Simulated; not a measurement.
# Sb: the cost of one run

Program: an electronic-structure code. Level of theory: DFT PBEsol, scalar-relativistic, plane waves, PAW. These are calculated values, not measurements.

## 1. Starting point

It takes space group R-3m (No. 166, trigonal). Conventional cell: a = 3.719 Å, b = 3.719 Å, c = 7.204 Å, α = 90.00°, β = 90.00°, γ = 120.00°. Sb (site symmetry -3m) has 6 Sb at 3.22 Å as nearest neighbours.

As a file:

```cif
data_structure
_symmetry_space_group_name_H-M 'R-3m:H'
_symmetry_Int_Tables_number 166
_cell_length_a 3.7194
_cell_length_b 3.7194
_cell_length_c 7.2045
_cell_angle_alpha 90.000
_cell_angle_beta 90.000
_cell_angle_gamma 120.000
_cell_volume 86.31
loop_
_atom_site_label
_atom_site_type_symbol
_atom_site_symmetry_multiplicity
_atom_site_Wyckoff_symbol
_atom_site_fract_x
_atom_site_fract_y
_atom_site_fract_z
_atom_site_occupancy
Sb1 Sb 3 a 0.00000 0.00000 0.00000 1
```

This is candidate A: alpha-mercury type (R-3m, No. 166).

(A quick probe on a coarse mesh, which set the mesh and smearing, is not shown.)

## 3. Relaxing cell and atoms (candidate A)

input.yaml reads:

```yaml
crystal:
  lattice:
    - [1.859707963, 1.0737028931, 2.4014950843]
    - [-1.859707963, 1.0737028931, 2.4014950843]
    - [0.0, -2.147405786, 2.4014950843]
  atoms:
    - { symbol: Sb, position: [0.0, 0.0, 0.0] }
basis:
  ecutwfc: 420
kpoints:
  mp_grid: { grid: [18, 18, 18] }
hamiltonian:
  xc: pbesol
scf:
  occupations: { method: gaussian, width: 0.1 }
output:
  forces: true
  stress: true
  eigenvalues: true
relax:
  adjacent_minimum: "off"
  f_tol: 0.01
  max_steps: 80
  cell: { stress_tol: 0.05 }
```

**Question.** How long does this run take on 1 thread of an x86-64 CPU, shared host, and how much memory does it need?

About 1.8 min, with a peak of 0.58 GiB.
